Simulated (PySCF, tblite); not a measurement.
# C4H11GeNS: geometry, infrared bands and NMR shifts

Aim: predict the infrared bands and NMR shifts of C4H11GeNS (`C=[N][GeH2][C@@H](C)SC`).

Programs: tblite 0.8.0 and PySCF 2.14.0, with density-fitted response routines of our own. Each step states its level of theory. These are calculated values for one molecule in the gas phase, unless marked as measured. Atoms are numbered from 0 throughout.

### Step 1. Starting geometry

18 atoms, charge 0, multiplicity 1; geometry from: force field or distance geometry start.

Bonds of the start (Å): C0–N1 1.25, N1–Ge2 1.85, Ge2–C3 1.95, C3–C4 1.51, C3–S5 1.78, S5–C6 1.80, C0–H7 1.09, C0–H8 1.10, Ge2–H9 1.56, Ge2–H10 1.54, C3–H11 1.12, C4–H12 1.11, C4–H13 1.12, C4–H14 1.10, C6–H15 1.12, C6–H16 1.11, C6–H17 1.11.

### Step 2. Optimising the geometry with GFN2-xTB

The job: settings as JSON, then the geometry in Å.

```
{"job": {"kind": "relax", "xc": "GFN2-xTB", "basis": "xTB"}, "charge": 0, "multiplicity": 1}
C     -2.575900     2.222300     0.017400
N     -2.187600     1.219000     0.657900
Ge    -1.725000    -0.423500    -0.055100
C      0.154100    -0.673800     0.412000
C      0.564000    -1.953700    -0.266900
S      1.008500     0.774600    -0.184800
C      2.780200     0.796200     0.125300
H     -2.706100     2.242500    -1.069000
H     -2.806800     3.123600     0.599000
H     -2.558400    -1.548000     0.645000
H     -1.809200    -0.480800    -1.587700
H      0.272600    -0.838300     1.514700
H      1.091000    -1.697800    -1.208200
H      1.264200    -2.586200     0.335300
H     -0.312600    -2.579800    -0.470000
H      3.058300     0.756900     1.213500
H      3.236200    -0.066000    -0.406700
H      3.243800     1.719300    -0.283300
```

On the command line:

```sh
OMP_NUM_THREADS=1 python probes_run.py task.json out
```

One launch serves the whole session: the jobs run in the order shown.

Log:

```text
step      E/eV     max force
  0    -603.87169    1.885
  1    -604.04053    0.683
  2    -604.09174    0.451
  3    -604.11950    0.486
  4    -604.15315    0.506
  5    -604.17731    0.390
  6    -604.19281    0.215
  7    -604.19998    0.200
  8    -604.20794    0.274
  9    -604.21714    0.363
 10    -604.22790    0.339
 11    -604.23912    0.287
 12    -604.25047    0.269
 13    -604.26137    0.217
 14    -604.27224    0.260
 15    -604.28376    0.261
 16    -604.29509    0.302
 17    -604.30522    0.255
 18    -604.31378    0.255
 19    -604.32112    0.203
 20    -604.32771    0.245
 21    -604.33323    0.239
 22    -604.33744    0.146
 23    -604.34057    0.122
 24    -604.34332    0.149
 25    -604.34674    0.170
 26    -604.35085    0.170
 27    -604.35462    0.159
 28    -604.35737    0.110
 29    -604.35942    0.126
 30    -604.36153    0.121
 31    -604.36410    0.111
 32    -604.36704    0.124
 33    -604.37032    0.146
 34    -604.37402    0.147
 35    -604.37840    0.145
 36    -604.38293    0.147
 37    -604.38563    0.156
 38    -604.38743    0.095
 39    -604.38819    0.079
 40    -604.38894    0.067
 41    -604.38962    0.067
 42    -604.39079    0.071
 43    -604.39196    0.087
 44    -604.39330    0.082
 45    -604.39461    0.088
 46    -604.39605    0.084
 47    -604.39772    0.092
 48    -604.39971    0.107
 49    -604.40196    0.101
 50    -604.40436    0.092
 51    -604.40656    0.162
 52    -604.40770    0.126
 53    -604.41028    0.108
 54    -604.41183    0.112
 55    -604.41263    0.067
 56    -604.41315    0.057
 57    -604.41363    0.057
 58    -604.41425    0.053
 59    -604.41498    0.062
 60    -604.41557    0.062
 61    -604.41597    0.069
 62    -604.41624    0.037
 63    -604.41647    0.033
 64    -604.41664    0.037
 65    -604.41688    0.038
 66    -604.41708    0.034
 67    -604.41728    0.038
 68    -604.41754    0.044
 69    -604.41792    0.045
 70    -604.41841    0.040
 71    -604.41886    0.035
 72    -604.41913    0.029
 73    -604.41927    0.027
 74    -604.41940    0.029
 75    -604.41955    0.026
 76    -604.41970    0.025
 77    -604.41985    0.030
 78    -604.42000    0.030
 79    -604.42019    0.034
 80    -604.42041    0.031
 81    -604.42064    0.035
 82    -604.42082    0.036
 83    -604.42094    0.026
 84    -604.42104    0.023
 85    -604.42115    0.023
 86    -604.42126    0.027
 87    -604.42136    0.032
 88    -604.42150    0.029
 89    -604.42170    0.045
 90    -604.42199    0.059
 91    -604.42228    0.048
 92    -604.42249    0.030
 93    -604.42263    0.029
 94    -604.42277    0.034
 95    -604.42293    0.042
 96    -604.42310    0.029
 97    -604.42326    0.030
 98    -604.42339    0.035
 99    -604.42360    0.057
100    -604.42390    0.064
101    -604.42423    0.046
102    -604.42449    0.043
103    -604.42475    0.046
104    -604.42507    0.053
105    -604.42558    0.061
106    -604.42617    0.062
107    -604.42660    0.062
108    -604.42695    0.060
109    -604.42737    0.058
110    -604.42787    0.047
111    -604.42817    0.058
112    -604.42808    0.076
113    -604.42841    0.032
114    -604.42847    0.030
115    -604.42872    0.028
116    -604.42882    0.029
117    -604.42900    0.025
118    -604.42908    0.027
119    -604.42920    0.032
120    -604.42934    0.030
121    -604.42950    0.032
122    -604.42961    0.025
123    -604.42968    0.021
124    -604.42976    0.021
125    -604.42987    0.028
126    -604.43001    0.031
127    -604.43015    0.028
128    -604.43025    0.038
129    -604.43035    0.028
130    -604.43047    0.029
131    -604.43062    0.028
132    -604.43076    0.035
133    -604.43094    0.029
134    -604.43107    0.024
135    -604.43115    0.019
136    -604.43119    0.019
137    -604.43124    0.016
138    -604.43128    0.019
139    -604.43131    0.013
140    -604.43133    0.009
```

Along the way: (not every step is listed)

| step | energy from step 0 (eV) | largest force (eV/Å) |
| --- | --- | --- |
| 0 | 0.0000 | 1.8852 |
| 1 | -0.1688 | 0.6825 |
| 2 | -0.2201 | 0.4506 |
| 3 | -0.2478 | 0.4860 |
| 4 | -0.2815 | 0.5064 |
| 5 | -0.3056 | 0.3896 |
| 6 | -0.3211 | 0.2148 |
| 7 | -0.3283 | 0.2003 |
| 8 | -0.3363 | 0.2735 |
| 20 | -0.4560 | 0.2446 |
| 32 | -0.4954 | 0.1241 |
| 44 | -0.5216 | 0.0823 |
| 56 | -0.5415 | 0.0570 |
| 68 | -0.5459 | 0.0438 |
| 80 | -0.5487 | 0.0311 |
| 92 | -0.5508 | 0.0304 |
| 104 | -0.5534 | 0.0531 |
| 116 | -0.5571 | 0.0287 |
| 128 | -0.5586 | 0.0377 |
| 135 | -0.5595 | 0.0190 |
| 136 | -0.5595 | 0.0187 |
| 137 | -0.5596 | 0.0158 |
| 138 | -0.5596 | 0.0193 |
| 139 | -0.5596 | 0.0135 |
| 140 | -0.5596 | 0.0093 |

Close pairs (by a distance rule), those that changed most:

| bond | before (Å) | after (Å) | change (Å) |
| --- | --- | --- | --- |
| Ge2–H9 | 1.565 | 1.504 | -0.061 |
| C3–S5 | 1.784 | 1.826 | +0.042 |
| Ge2–C3 | 1.952 | 1.994 | +0.041 |
| C6–H15 | 1.124 | 1.087 | -0.037 |
| C4–H13 | 1.119 | 1.090 | -0.030 |
| C3–H11 | 1.121 | 1.092 | -0.029 |
| C6–H17 | 1.111 | 1.085 | -0.026 |
| C6–H16 | 1.111 | 1.086 | -0.025 |

The next job starts from the end point, and lists it.

### Step 3. Harmonic vibrations with GFN2-xTB

The job: settings as JSON, then the geometry in Å.

```
{"job": {"kind": "ir", "xc": "GFN2-xTB", "basis": "xTB"}, "charge": 0, "multiplicity": 1}
C     -2.488299     2.234334     0.293002
N     -2.213423     1.065785     0.649821
Ge    -1.723794    -0.384980    -0.350268
C      0.196039    -0.665753     0.109000
C      0.701308    -2.069044    -0.160328
S      1.113362     0.584806    -0.854607
C      2.615719     0.747152     0.152088
H     -2.543482     2.584901    -0.741185
H     -2.696198     2.982764     1.055776
H     -2.571887    -1.502391     0.193101
H     -1.922178    -0.272660    -1.846170
H      0.332812    -0.400427     1.159862
H      0.607413    -2.309125    -1.217668
H      1.747907    -2.172934     0.125044
H      0.114275    -2.787545     0.411881
H      2.340392     1.018660     1.167565
H      3.173872    -0.184361     0.139538
H      3.207402     1.537137    -0.298108
```

Log:

```text
mode    cm-1     km/mol
  1      31.6      0.77
  2      35.7      4.02
  3      64.1      5.52
  4     120.1     10.28
  5     134.9      7.75
  6     142.4      1.07
  7     194.7      1.02
  8     206.5      2.13
  9     225.9      9.19
 10     244.7      0.87
 11     334.0      5.23
 12     433.6     64.77
 13     495.5     20.17
 14     505.3     45.38
 15     557.7     66.07
 16     613.4     23.07
 17     672.9    275.71
 18     700.4      6.76
 19     726.7     12.28
 20     795.8    187.23
 21     938.8      1.63
 22     942.1     16.59
 23     986.8      7.67
 24    1001.0     12.30
 25    1041.4     10.33
 26    1078.8      1.61
 27    1130.0      3.53
 28    1140.3     11.28
 29    1249.5      9.71
 30    1314.9      3.03
 31    1405.6      3.65
 32    1444.0      2.06
 33    1448.1      5.42
 34    1455.1      5.37
 35    1485.7      3.35
 36    1493.9      3.31
 37    1720.1     87.88
 38    1879.0    272.40
 39    1983.7    471.60
 40    2873.9     70.79
 41    2924.2     26.11
 42    2958.8     59.25
 43    2994.9     37.85
 44    3004.0     29.14
 45    3019.6      8.84
 46    3024.7     16.77
 47    3027.4     15.17
 48    3061.4      5.08
```

The strongest bands and the atoms that carry them (share of the mass-weighted mode):

| cm⁻¹ | km/mol | atoms |
| --- | --- | --- |
| 434 | 64.8 | H10 31 %, H9 30 %, Ge2 10 % |
| 558 | 66.1 | C3 28 %, H10 27 %, N1 12 % |
| 673 | 275.7 | H9 60 %, H10 14 % |
| 796 | 187.2 | H9 54 %, H10 44 % |
| 1720 | 87.9 | C0 52 %, N1 45 % |
| 1879 | 272.4 | H10 89 % |
| 1984 | 471.6 | H9 89 % |
| 2874 | 70.8 | H7 92 % |

### Step 4. NMR shieldings: PBE0/pcSseg-1

Same as in step 3 but for these lines:

```diff
@@ -1,2 +1,2 @@
-{"job": {"kind": "ir", "xc": "GFN2-xTB", "basis": "xTB"}, "charge": 0, "multiplicity": 1}
+{"job": {"kind": "nmr", "xc": "PBE0", "basis": "pcSseg-1"}, "charge": 0, "multiplicity": 1}
 C     -2.488299     2.234334     0.293002
```

With the program's defaults for keys left out, this is: GIAO PBE0/pcSseg-1 NMR shielding, non-relativistic, gas phase.

Log:

```text
coarse grid: 66768 points
cycle   1  E = -2687.9483651956  dE = -1.232e-01  |g| = 9.412e-01  |ddm| = 3.882e+00
cycle   2  E = -2687.8714165042  dE =  7.695e-02  |g| = 1.086e+00  |ddm| = 1.217e+00
cycle   3  E = -2688.0217773633  dE = -1.504e-01  |g| = 2.501e-01  |ddm| = 8.468e-01
cycle   4  E = -2688.0341417065  dE = -1.236e-02  |g| = 8.031e-02  |ddm| = 2.124e-01
cycle   5  E = -2688.0352636987  dE = -1.122e-03  |g| = 1.190e-02  |ddm| = 6.488e-02
cycle   6  E = -2688.0352998261  dE = -3.613e-05  |g| = 3.514e-03  |ddm| = 1.811e-02
cycle   7  E = -2688.0353025521  dE = -2.726e-06  |g| = 9.783e-04  |ddm| = 3.945e-03
final grid: 139704 points
cycle   8  E = -2688.0353250718  dE =  1.379e-07  |g| = 1.272e-03  |ddm| = 2.643e-03
cycle   9  E = -2688.0353245061  dE =  5.657e-07  |g| = 1.977e-03  |ddm| = 3.024e-03
cycle  10  E = -2688.0353254716  dE = -9.656e-07  |g| = 2.357e-04  |ddm| = 1.860e-03
cycle  11  E = -2688.0353254835  dE = -1.183e-08  |g| = 4.820e-05  |ddm| = 1.806e-04
cycle  12  E = -2688.0353254840  dE = -5.039e-10  |g| = 8.545e-06  |ddm| = 4.959e-05
converged SCF energy = -2688.0353254840

GIAO shielding tensors (ppm)
atom      isotropic    diamagn.    paramagn.     s11        s22        s33       span
  0 C       12.221     252.409    -240.187    -87.685      3.154    121.196    208.881
  1 N     -159.125     332.276    -491.402   -579.943   -185.092    287.660    867.603
  2 Ge    1408.440    2756.795   -1348.355   1329.690   1393.520   1502.109    172.419
  3 C      150.077     254.112    -104.035    143.522    144.906    161.804     18.282
  4 C      167.099     247.240     -80.141    145.378    169.639    186.279     40.901
  5 S      529.122    1059.633    -530.511    407.776    450.080    729.510    321.734
  6 C      165.234     252.383     -87.149    139.458    167.236    189.008     49.550
  7 H       23.028      30.225      -7.196     19.979     21.983     27.123      7.145
  8 H       22.849      28.232      -5.383     21.460     22.250     24.837      3.376
  9 H       26.671      29.535      -2.863     20.543     21.500     37.971     17.428
 10 H       27.028      30.138      -3.110     20.677     22.914     37.494     16.817
 11 H       29.563      35.192      -5.630     26.731     28.041     33.917      7.186
 12 H       30.476      30.597      -0.121     26.829     28.332     36.268      9.438
 13 H       29.798      30.655      -0.857     24.389     28.956     36.049     11.660
 14 H       30.127      30.040       0.087     24.569     27.935     37.877     13.308
 15 H       29.922      31.886      -1.963     24.540     28.078     37.149     12.609
 16 H       29.065      30.907      -1.842     23.182     27.907     36.106     12.923
 17 H       29.829      29.894      -0.065     24.651     26.516     38.321     13.670
```

Run time: 85 s. Hardware: 1 thread of Arm Neoverse N1, shared host; peak memory 1 GiB.

The references, computed at this level on geometries of the same kind, shield at (ppm): 1H TMS 31.72, 13C TMS 186.9, 15N NH3 267.7, 33S CS2 504, 73Ge GeMe4 1331. Their shielding less the atom's gives the shift. The references are single molecules in the gas phase, so shifts against H2O, NH3, PH3, H3PO4 or CFCl3 are not on the usual liquid scales and can be off by tens of ppm. Atoms listed in one row are averaged.

| atoms | environment | σ (ppm) | δ (ppm) |
| --- | --- | --- | --- |
| C0 | C=N carbon | 12.2 | 174.7 |
| C3 | sp3 CH bonded to Ge and S | 150.1 | 36.8 |
| C6 | methyl carbon bonded to S | 165.2 | 21.7 |
| C4 | methyl carbon | 167.1 | 19.8 |
| H8 | hydrogen on a C=N carbon | 22.85 | 8.87 |
| H7 | hydrogen on a C=N carbon | 23.03 | 8.69 |
| H9 | hydrogen on a germanium bonded to C, N | 26.67 | 5.05 |
| H10 | hydrogen on a germanium bonded to C, N | 27.03 | 4.69 |
| H11 | hydrogen on an sp3 CH bonded to Ge and S | 29.56 | 2.15 |
| H15, H16, H17 | hydrogen on a methyl carbon bonded to S | 29.61 | 2.11 |
| H12, H13, H14 | hydrogen on a methyl carbon | 30.13 | 1.58 |
| N1 | imine nitrogen | -159.1 | 426.9 |
| Ge2 | germanium bonded to C, N, 2 H | 1408 | -77 |
| S5 | sulfide sulfur | 529 | -25 |

Charges from the same density, by scheme (e):

| atoms | Mulliken | IAO | Hirshfeld | ESP fit |
| --- | --- | --- | --- | --- |
| C0 | 0.06 | -0.08 | 0.01 | 0.27 |
| N1 | -0.62 | -0.48 | -0.24 | -0.61 |
| Ge2 | 0.68 | 0.75 | 0.36 | 0.57 |
| C3 | -0.68 | -0.41 | -0.10 | -0.21 |
| C4 | -0.17 | -0.41 | -0.13 | -0.55 |
| S5 | -0.03 | 0.07 | -0.02 | -0.18 |
| C6 | -0.37 | -0.50 | -0.12 | -0.40 |

Mayer bond orders: C0–N1 1.96, N1–Ge2 0.88, Ge2–C3 0.85, C3–C4 0.98, C3–S5 1.00, S5–C6 0.99.

Orbitals, density, ELF and potential are computed afterwards from the orbital file.

Frontier orbitals at PBE0/pcSseg-1, with the share of their density that lies nearest to each atom:

| orbital | energy (eV) | lies on |
| --- | --- | --- |
| HOMO | -6.34 | S5 76 % |
| LUMO | -0.50 | C0 35 %; N1 33 %; H7, H8 about 9 % each |

ELF in a plane through or near 7 of the atoms.

Values, 10 rows by 14 columns:
```
0.00 0.00 0.00 0.00 0.00 0.00 0.00 0.00 0.00 0.00 0.00 0.00 0.00 0.00
0.00 0.00 0.00 0.00 0.02 0.01 0.00 0.00 0.00 0.00 0.00 0.00 0.00 0.00
0.00 0.00 0.00 0.04 0.66 0.33 0.01 0.00 0.00 0.00 0.01 0.02 0.00 0.00
0.00 0.00 0.02 0.66 0.52 0.36 0.15 0.55 0.01 0.32 0.45 0.65 0.08 0.00
0.00 0.00 0.04 0.99 0.92 0.32 0.52 0.26 0.06 0.69 0.16 0.50 0.08 0.00
0.00 0.00 0.00 0.01 0.18 0.14 0.20 0.73 0.23 0.85 0.65 0.47 0.05 0.00
0.00 0.00 0.00 0.84 0.99 0.20 0.75 0.66 0.62 0.14 0.11 0.01 0.00 0.00
0.00 0.00 0.00 0.01 0.10 0.66 0.44 0.03 0.97 0.99 0.41 0.00 0.00 0.00
0.00 0.00 0.00 0.00 0.01 0.09 0.04 0.01 0.81 0.82 0.06 0.00 0.00 0.00
0.00 0.00 0.00 0.00 0.00 0.00 0.00 0.00 0.00 0.00 0.00 0.00 0.00 0.00
```
The map spans 12.6 Å across and 10.6 Å up, centred on the molecule. Atoms in the plane (x, y in Å): C0 (3.2, 1.0), Ge2 (1.4, -1.1), C3 (-0.5, -0.5), C4 (-1.5, -1.6), C6 (-2.0, 1.8), H13 (-2.5, -1.2), H16 (-2.9, 1.2).

log10 of the density (e/Å³) in the same plane.

Ten even steps from '0' (-4.0) to '9' (1.4):
```
0000000000000000000000000000
0000000000000000000000000000
0000001222221000000000000000
0000012344432100000011100000
0000123455543221011222221000
0000134567664433223344432100
0001245679765544334566543100
0001346777766654445677654200
0001245666666655556787654200
0000134455567765567776543100
0000123455568776677775542100
0000124667778777987654431000
0000124677887667997543210000
0000123567776556776543100000
0000012445665445666542100000
0000001234554334555432000000
0000000123333223444321000000
0000000011121111222110000000
0000000000000000000000000000
0000000000000000000000000000
```
The map spans 12.6 Å across and 10.6 Å up, centred on the molecule. Atoms in the plane (x, y in Å): C0 (3.2, 1.0), Ge2 (1.4, -1.1), C3 (-0.5, -0.5), C4 (-1.5, -1.6), C6 (-2.0, 1.8), H13 (-2.5, -1.2), H16 (-2.9, 1.2).

On the surface of density 0.002 e/bohr³ the electrostatic potential runs from -1.51 V near N1 to 0.90 V near H10.

### Step 5. What came out

```
                                                              quantity                                         value
                             strongest single infrared mode (GFN2-xTB)                         1984 cm⁻¹, 472 km/mol
                                          zero-point energy (GFN2-xTB)                                 84.7 kcal/mol
                                13C shifts against TMS (PBE0/pcSseg-1)                   174.7, 36.8, 21.7, 19.8 ppm
1H shifts against TMS (PBE0/pcSseg-1, means over atoms taken as alike)  8.87, 8.69, 5.05, 4.69, 2.15, 2.11, 1.58 ppm
                                15N shifts against NH3 (PBE0/pcSseg-1)                                     426.9 ppm
                             73Ge shifts against GeMe4 (PBE0/pcSseg-1)                                       -77 ppm
                                33S shifts against CS2 (PBE0/pcSseg-1)                                       -25 ppm
                                 surface potential, least and greatest                            -1.51 V and 0.90 V
```

Relaxing lowered the energy by 0.560 eV in 140 steps; the close pair that moved most is Ge2–H9, from 1.565 to 1.504 Å. All 48 modes are real, so the xTB geometry is a minimum. The strongest single mode, at 1984 cm⁻¹, moves mainly H9. Unscaled tight-binding wavenumbers are off by several per cent, some by more. Its intensities can rank the bands wrongly. At PBE0/pcSseg-1: The widest tensor belongs to N1: span 868 ppm, with a paramagnetic part of -491 ppm. By nearest atom (PBE0/pcSseg-1), the HOMO sits on S5 76 % and the LUMO on C0 35 %; N1 33 %. Spin-orbit coupling is left out, which matters for shieldings and couplings at and beside the heavy atoms.
